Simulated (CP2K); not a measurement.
# CHClInNO (SMILES O=C=[N][InH][Cl]): PBE/DZVP-MOLOPT-SR-GTH (core potential)

What is the energy change on altering one bond length of CHClInNO at PBE/DZVP-MOLOPT-SR-GTH (core potential)? 

The results are computed with CP2K 2026.2.

3 further runs of the same task are left out: 2 that didn't finish, 1 set aside as unsound or not needed.

**1. The system as given**

CHClInNO has 6 atoms, charge 0, and is taken as a singlet. As SMILES, `O=C=[N][InH][Cl]`. The coordinates come from a PBE0-D4/def2-TZVP relaxation. This is one conformer, not always the lowest.

Bond lengths: O1–C2 1.166 Å, C2–N3 1.205 Å, N3–In4 2.019 Å, In4–Cl5 2.315 Å, In4–H6 1.687 Å. Angles: O1–C2–N3 176.3°, C2–N3–In4 136.4°, N3–In4–Cl5 111.3°, N3–In4–H6 123.4°, Cl5–In4–H6 125.3°.

**2. The energy at PBE/DZVP-MOLOPT-SR-GTH (core potential)**

The input, qs.inp:

```
&global
 project_name qs
 run_type ENERGY
 print_level MEDIUM
&end global

&force_eval
 method QS
 &dft
  basis_set_file_name BASIS_MOLOPT
  potential_file_name GTH_POTENTIALS
  charge 0
  multiplicity 1
  &qs
   method GPW
   eps_default 1.0E-10
  &end qs
  ! real-space grids
  &mgrid
   cutoff 400
   rel_cutoff 50
   ngrids 4
  &end mgrid
  &poisson
   periodic NONE
   poisson_solver MULTIPOLE
  &end poisson
  &scf
   scf_guess ATOMIC
   eps_scf 1.0E-06
   max_scf 80
   added_mos 3
   &diagonalization
    algorithm STANDARD
   &end diagonalization
   &mixing
    method BROYDEN_MIXING
    alpha 0.3
    nbuffer 4
   &end mixing
  &end scf
  ! exchange and correlation
  &xc
   &xc_functional PBE
   &end xc_functional
  &end xc
  ! extra output
  &print
   &moments
    periodic F
    reference COM
    max_moment 1
   &end moments
   &mo ON
    energies T
    occupation_numbers T
    ndigits 6
    &each
     qs_scf 0
    &end each
    add_last NUMERIC
   &end mo
   &hirshfeld OFF
   &end hirshfeld
  &end print
 &end dft
 ! structure
 &subsys
  ! vacuum box
  &cell
   abc [angstrom] 10.4 11.3 10.1
   periodic NONE
  &end cell
  &coord
   SCALED T
   O    0.66433173   0.30846460   0.56767327
   C    0.59400481   0.38364159   0.59947525
   N    0.52093750   0.45833186   0.63935644
   In   0.43623558   0.60477434   0.56501980
   Cl   0.49558173   0.63611062   0.34687129
   H    0.33566827   0.69153540   0.65312871
  &end coord
  &kind O
   basis_set DZVP-MOLOPT-SR-GTH-q6
   potential GTH-PBE-q6
  &end kind
  &kind C
   basis_set DZVP-MOLOPT-SR-GTH-q4
   potential GTH-PBE-q4
  &end kind
  &kind N
   basis_set DZVP-MOLOPT-SR-GTH-q5
   potential GTH-PBE-q5
  &end kind
  &kind In
   basis_set DZVP-MOLOPT-SR-GTH-q13
   potential GTH-PBE-q13
  &end kind
  &kind Cl
   basis_set DZVP-MOLOPT-SR-GTH-q7
   potential GTH-PBE-q7
  &end kind
  &kind H
   basis_set DZVP-MOLOPT-SR-GTH-q1
   potential GTH-PBE-q1
  &end kind
 &end subsys
&end force_eval
```

Run with:

```bash
$ OMP_NUM_THREADS=1 cp2k.psmp -i qs.inp -o qs.out
```

What it wrote (excerpt; [...] marks lines left out):

```text
CP2K| version string:                                       CP2K version 2026.2
[...]
 GLOBAL| Method name                                                        CP2K
[...]
 GLOBAL| Run type                                                         ENERGY
[...]
 DFT| Spin restricted Kohn-Sham (RKS) calculation                            RKS
 DFT| Multiplicity                                                             1
[...]
 DFT| Charge                                                                   0
[...]
 FUNCTIONAL| PBE:
 QS| Method:                                                                 GPW
[...]
 QS| Density cutoff [a.u.]:                                                200.0
[...]
 QS| Relative density cutoff [a.u.]:                                        25.0
[...]
                             - Atoms:                                          6
[...]
                             - Spherical basis functions:                     82
[...]
 Number of electrons:                                                         36
[...]
     1 NoMix/Diag. 0.30E+00    1.5     1.05575876      -103.1867899718 -1.03E+02
[...]
    22 Broy./Diag. 0.30E+00    1.8     0.00000052      -103.5426871649 -8.05E-06
  *** SCF run converged in    22 steps ***
[...]
  Overlap energy of the core charge distribution:               0.00000373195949
  Self energy of the core charge distribution:               -204.78705637492482
  Core Hamiltonian energy:                                     59.72005037432996
  Hartree energy:                                              59.93502845459982
  Exchange-correlation energy:                                -18.41071335084017
  Total energy:                                              -103.54268716487573
[...]
                     Mulliken Population Analysis
 #  Atom  Element  Kind  Atomic population                           Net charge
       1     O        1          6.155931                             -0.155931
       2     C        2          3.622761                              0.377239
       3     N        3          5.418295                             -0.418295
       4     In       4         12.720891                              0.279109
       5     Cl       5          7.195501                             -0.195501
       6     H        6          0.886620                              0.113380
 # Total charge                             36.000000                  0.000000
[...]
  Dipole moment [Debye]
    X= -0.2159144E+01 Y=  0.2253038E+01 Z=  0.1413111E+01  Total=      3.4256338
 ENERGY| Total FORCE_EVAL ( QS ) energy [hartree]           -103.542687164875730
[...]
```

Run time: 39 s. Hardware: 1 thread of Arm Neoverse V1, shared host; peak memory 1.3 GiB.

**3. The distorted shape, same level**

The input, calc.inp:

```
&GLOBAL
  PROJECT calc
  RUN_TYPE ENERGY
  PRINT_LEVEL MEDIUM
&END GLOBAL

&FORCE_EVAL
  METHOD QUICKSTEP
  &DFT
    BASIS_SET_FILE_NAME BASIS_MOLOPT
    POTENTIAL_FILE_NAME GTH_POTENTIALS
    CHARGE 0
    MULTIPLICITY 1
    &QS
      METHOD GPW
      EPS_DEFAULT 1.0E-10
    &END QS
    &MGRID
      CUTOFF 400
      REL_CUTOFF 50
      NGRIDS 4
    &END MGRID
    &POISSON
      PERIODIC NONE
      POISSON_SOLVER MULTIPOLE
    &END POISSON
    &SCF
      SCF_GUESS ATOMIC
      EPS_SCF 1.0E-06
      MAX_SCF 30
      &OT ON
        MINIMIZER DIIS
        PRECONDITIONER FULL_ALL
      &END OT
      &OUTER_SCF
        EPS_SCF 1.0E-06
        MAX_SCF 5
      &END OUTER_SCF
    &END SCF
    &XC
      &XC_FUNCTIONAL PBE
      &END XC_FUNCTIONAL
    &END XC
    &PRINT
      &MOMENTS
        PERIODIC F
        REFERENCE COM
        MAX_MOMENT 1
      &END MOMENTS
      &MO_CUBES
        NLUMO 5
        NHOMO -1
        WRITE_CUBE F
      &END MO_CUBES
      &HIRSHFELD OFF
      &END HIRSHFELD
    &END PRINT
  &END DFT
  &SUBSYS
    &CELL
      ABC [angstrom] 10.7 11.6 10.4
      PERIODIC NONE
    &END CELL
    &COORD
      UNIT bohr
      O      3.6694116    -4.9407249    -0.3947052
      C      2.2872659    -3.3354025     0.2122748
      N      0.8512630    -1.7404737     0.9734565
      In    -0.8133967     1.3866451    -0.4453499
      Cl     0.3529423     2.0557971    -4.6089834
      H     -3.3827987     3.7951370     1.7408157
    &END COORD
    &TOPOLOGY
      &CENTER_COORDINATES
      &END CENTER_COORDINATES
    &END TOPOLOGY
    &KIND O
      BASIS_SET DZVP-MOLOPT-SR-GTH-q6
      POTENTIAL GTH-PBE-q6
    &END KIND
    &KIND C
      BASIS_SET DZVP-MOLOPT-SR-GTH-q4
      POTENTIAL GTH-PBE-q4
    &END KIND
    &KIND N
      BASIS_SET DZVP-MOLOPT-SR-GTH-q5
      POTENTIAL GTH-PBE-q5
    &END KIND
    &KIND In
      BASIS_SET DZVP-MOLOPT-SR-GTH-q13
      POTENTIAL GTH-PBE-q13
    &END KIND
    &KIND Cl
      BASIS_SET DZVP-MOLOPT-SR-GTH-q7
      POTENTIAL GTH-PBE-q7
    &END KIND
    &KIND H
      BASIS_SET DZVP-MOLOPT-SR-GTH-q1
      POTENTIAL GTH-PBE-q1
    &END KIND
  &END SUBSYS
&END FORCE_EVAL
```

Run with:

```bash
$ OMP_NUM_THREADS=1 cp2k.psmp calc.inp > calc.out
```

What it wrote (excerpt; [...] marks lines left out):

```text
CP2K| version string:                                       CP2K version 2026.2
[...]
 GLOBAL| Method name                                                        CP2K
[...]
 GLOBAL| Run type                                                         ENERGY
[...]
 DFT| Spin restricted Kohn-Sham (RKS) calculation                            RKS
 DFT| Multiplicity                                                             1
[...]
 DFT| Charge                                                                   0
[...]
 FUNCTIONAL| PBE:
 QS| Method:                                                                 GPW
[...]
 QS| Density cutoff [a.u.]:                                                200.0
[...]
 QS| Relative density cutoff [a.u.]:                                        25.0
[...]
                             - Atoms:                                          6
[...]
                             - Spherical basis functions:                     82
[...]
 Number of electrons:                                                         36
[...]
     1 OT DIIS     0.15E+00    1.7     0.17642487      -100.9332993979 -1.01E+02
[...]
    27 OT DIIS     0.15E+00    1.8     0.00000096      -103.5089327861 -2.31E-10
  *** SCF run converged in    27 steps ***
[...]
  Overlap energy of the core charge distribution:               0.00000365793706
  Self energy of the core charge distribution:               -204.78705637492482
  Core Hamiltonian energy:                                     59.63224201780303
  Hartree energy:                                              59.99500526082950
  Exchange-correlation energy:                                -18.34912734774062
  Total energy:                                              -103.50893278609583
[...]
  Dipole moment [Debye]
    X= -0.1922895E+01 Y=  0.2055967E+01 Z=  0.1168869E+01  Total=      3.0480778
[...]
 WARNING : did not converge in ot_eigensolver
 number of iterations          299  exceeded maximum
 current gradient / target gradient   1.6510210675009840E-005  /    1.0000000000000001E-005
[...]
 HOMO - LUMO gap [eV] :    3.739084
 ENERGY| Total FORCE_EVAL ( QS ) energy [hartree]           -103.508932786095826
[...]
```

Run time: 52 s. Hardware: 1 thread of Arm Neoverse V1, shared host; peak memory 0.96 GiB.

**4. Outcome**

At PBE/DZVP-MOLOPT-SR-GTH (core potential):

```
                                                          quantity          value
                                         first shape: total energy  -103.54269 Eh
                                        first shape: dipole moment         3.43 D
                                          first shape: HOMO energy       -7.20 eV
                                          first shape: LUMO energy       -2.74 eV
                                        first shape: HOMO–LUMO gap        4.47 eV
                                     distorted shape: total energy  -103.50893 Eh
                                    distorted shape: dipole moment         3.05 D
                                      distorted shape: HOMO energy       -7.29 eV
                                      distorted shape: LUMO energy       -3.55 eV
                                    distorted shape: HOMO–LUMO gap        3.74 eV
energy change with the In4–H6 bond stretched from 1.687 to 2.194 Å       0.919 eV
```

What this shows: With the In4–H6 bond stretched from 1.687 to 2.194 Å the energy rises by 0.92 eV (88.6 kJ/mol). The first shape isn't relaxed at this level, so the change isn't measured from a minimum.
